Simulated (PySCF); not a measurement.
**doublet BH2Br+: levels of theory compared**

Wanted: a comparison of 4 runs (U-r2SCAN/STO-3G, UB2PLYP/STO-3G, USVWN5/STO-3G, ROCCSD(T)/STO-3G) of doublet BH2Br+. Input form: a Python script.

The results are computed with PySCF 2.14.0.

3 further runs of the same task are left out: 3 set aside as unsound or not needed.

## 1. The system as given

BH2Br+: 4 atoms, total charge +1, spin state doublet. SMILES of the parent species: `BBr`. The coordinates come from a PBE0-D4/def2-TZVP relaxation. That shape belongs to the parent species and isn't relaxed for this state.

Bond lengths: B1–Br2 1.891 Å, B1–H3 1.188 Å, B1–H4 1.188 Å. Angles: Br2–B1–H3 117.8°, Br2–B1–H4 117.8°, H3–B1–H4 124.3°.

## 2. The energy at U-r2SCAN/STO-3G (run 1)

input.py reads:

```python
from pyscf import gto, dft

mol = gto.M(
    atom='''
B     -0.153900     0.025000    -0.096900
Br     1.470100    -0.363400     0.790800
H     -1.111200    -0.617300     0.191700
H     -0.149500     0.895400    -0.905900
''',
    spin=1,
    charge=1,
    verbose=4,
    basis='sto-3g',
    max_memory=1860,
)

mf = dft.UKS(mol)
mf.xc = 'r2scan'
mf.conv_tol = 1e-10
mf.grids.level = 5
mf.kernel()
if not mf.converged:
    mf = mf.newton().run(mf.mo_coeff, mf.mo_occ)

energy = mf.e_tot
print(f'total energy: {energy:.8f} hartree')
```

Started as:

```console
OMP_NUM_THREADS=1 python input.py
```

Standard output:

```text
PySCF version 2.14.0

[INPUT] num. atoms = 4
[INPUT] num. electrons = 41
[INPUT] charge = 1
[INPUT] spin (= nelec alpha-beta = 2S) = 1
[INPUT] symmetry False subgroup None
[INPUT] Mole.unit = angstrom
[INPUT] Symbol           X                Y                Z      unit          X                Y                Z       unit  Magmom
[INPUT]  1 B     -0.153900000000   0.025000000000  -0.096900000000 AA   -0.290828850571   0.047243153114  -0.183114461470 Bohr   0.0
[INPUT]  2 Br     1.470100000000  -0.363400000000   0.790800000000 AA    2.778086375723  -0.686726473667   1.494395419306 Bohr   0.0
[INPUT]  3 H     -1.111200000000  -0.617300000000   0.191700000000 AA   -2.099863669617  -1.166527936694   0.362260498079 Bohr   0.0
[INPUT]  4 H     -0.149500000000   0.895400000000  -0.905900000000 AA   -0.282514055622   1.692060771936  -1.711902896243 Bohr   0.0

nuclear repulsion = 67.5893265618627
number of shells = 13
number of NR pGTOs = 75
number of NR cGTOs = 25
basis = sto-3g
ecp = {}

[... 37 lines left out ...]
WARN: HOMO -0.432218519455422 >= LUMO -0.432218519455423
[... 46 lines left out ...]
converged SCF energy = -2571.48944201865  <S^2> = 0.7523252  2S+1 = 2.0023238
total energy: -2571.48944202 hartree
```

Wall time 7.5 s (1 thread of Arm Neoverse V2, shared host); peak memory 0.24 GiB.

## 3. A single-point energy at UB2PLYP/STO-3G (run 2)

run.py reads:

```python
from pyscf import gto, dft, mp

mol = gto.M(
    atom='''
B     -0.153900     0.025000    -0.096900
Br     1.470100    -0.363400     0.790800
H     -1.111200    -0.617300     0.191700
H     -0.149500     0.895400    -0.905900
''',
    basis='sto-3g',
    spin=1,
    verbose=3,
    max_memory=1860,
    charge=1,
)

mf = dft.UKS(mol, xc='0.53*HF + 0.47*B88, 0.73*LYP')
mf.grids.level = 5
mf.conv_tol = 1e-10
mf.kernel()
if not mf.converged:
    mf = mf.newton().run(mf.mo_coeff, mf.mo_occ)

pt = mp.MP2(mf, frozen=10).run()
etot = mf.e_tot + 0.27 * pt.e_corr
print('PT2 part  %.8f' % (0.27 * pt.e_corr))
print('Final energy', etot)
```

Started as:

```console
OMP_NUM_THREADS=1 python run.py
```

Standard output:

```text
WARN: HOMO -0.429545196051766 >= LUMO -0.429545196051771

converged SCF energy = -2571.03674873082  <S^2> = 0.75199099  2S+1 = 2.00199
E(UMP2) = -2571.09604234887  E_corr = -0.0592936180452088
E(SCS-UMP2) = -2571.10029294751  E_corr = -0.0635442166891474
PT2 part  -0.01600928
Final energy -2571.052758007695
```

Run time: 5.1 s. Hardware: 1 thread of Arm Neoverse V2, shared host; peak memory 0.23 GiB.

Run 3 isn't shown in full; the table further down has it.

## 4. A single-point energy at ROCCSD(T)/STO-3G (run 4)

geometry.xyz reads:

```xyz
4
BBrH2
B     -0.153900     0.025000    -0.096900
Br     1.470100    -0.363400     0.790800
H     -1.111200    -0.617300     0.191700
H     -0.149500     0.895400    -0.905900
```

input.py reads:

```python
from pyscf import gto, cc

mol = gto.Mole()
mol.atom = 'geometry.xyz'
mol.max_memory = 1860
mol.charge = 1
mol.verbose = 4
mol.spin = 1
mol.basis = 'sto-3g'
mol.build()

hf = mol.ROHF()
hf.conv_tol = 1e-10
hf.kernel()
if not hf.converged:
    hf = hf.newton().run(hf.mo_coeff, hf.mo_occ)

mycc = cc.CCSD(hf, frozen=10)
mycc.kernel()
e_t = mycc.ccsd_t()
e_tot = mycc.e_tot + e_t
print('E = %.10f Eh' % e_tot)
```

Started as:

```console
OMP_NUM_THREADS=1 python input.py
```

Standard output:

```text
PySCF version 2.14.0

[INPUT] num. atoms = 4
[INPUT] num. electrons = 41
[INPUT] charge = 1
[INPUT] spin (= nelec alpha-beta = 2S) = 1
[INPUT] symmetry False subgroup None
[INPUT] Mole.unit = angstrom
[INPUT] Symbol           X                Y                Z      unit          X                Y                Z       unit  Magmom
[INPUT]  1 B     -0.153900000000   0.025000000000  -0.096900000000 AA   -0.290828850571   0.047243153114  -0.183114461470 Bohr   0.0
[INPUT]  2 Br     1.470100000000  -0.363400000000   0.790800000000 AA    2.778086375723  -0.686726473667   1.494395419306 Bohr   0.0
[INPUT]  3 H     -1.111200000000  -0.617300000000   0.191700000000 AA   -2.099863669617  -1.166527936694   0.362260498079 Bohr   0.0
[INPUT]  4 H     -0.149500000000   0.895400000000  -0.905900000000 AA   -0.282514055622   1.692060771936  -1.711902896243 Bohr   0.0

nuclear repulsion = 67.5893265618627
number of shells = 13
number of NR pGTOs = 75
number of NR cGTOs = 25
basis = sto-3g
ecp = {}

[... 39 lines left out ...]
converged SCF energy = -2569.91575970319
[... 1 line left out ...]
WARN: RCCSD method does not support ROHF method. ROHF object is converted to UHF object and UCCSD method is called.
[... 12 lines left out ...]
Init t2, MP2 energy = -0.0413470393982049
[... 15 lines left out ...]
UCCSD converged
[... 2 lines left out ...]
E = -2569.9764462533 Eh
```

It took 0.77 s on 1 thread of Arm Neoverse V2, shared host; peak memory 0.12 GiB.

## 5. Overview of the runs

| run | level | frozen core orbitals | integration grid | energy (Eh) | HOMO energy (eV) | LUMO energy (eV) | ⟨S²⟩ | wall time |
| --- | --- | --- | --- | --- | --- | --- | --- | --- |
| 1 | U-r2SCAN/STO-3G | – | 5 | -2571.489442 | -15.05 | -13.38 | 0.752 | 7.5 s |
| 2 | UB2PLYP/STO-3G | 10 | 5 | -2571.052758 | -17.31 | -10.86 | 0.752 | 5.1 s |
| 3 | USVWN5/STO-3G | – | 5 | -2567.352239 | -14.47 | -13.52 | 0.751 | 2.4 s |
| 4 | ROCCSD(T)/STO-3G | 10 | – | -2569.976446 | – | – | 0.750 | 0.77 s |

## 6. Results

```
                                           quantity           value
                                run 4: total energy  -2569.97645 Eh
run 4: correlation energy (10 core orbitals frozen)       -60.7 mEh
                              run 4: (T) correction       -1.08 mEh
           run 4: ⟨S²⟩ of the reference determinant           0.750
                               run 4: T1 diagnostic           0.017
```

In words: Totals of different functionals can't be ranked against each other. In runs 1, 2, 3, 4 the basis is minimal, so the values are rough. All runs together took 16 s, the longest 7.5 s.
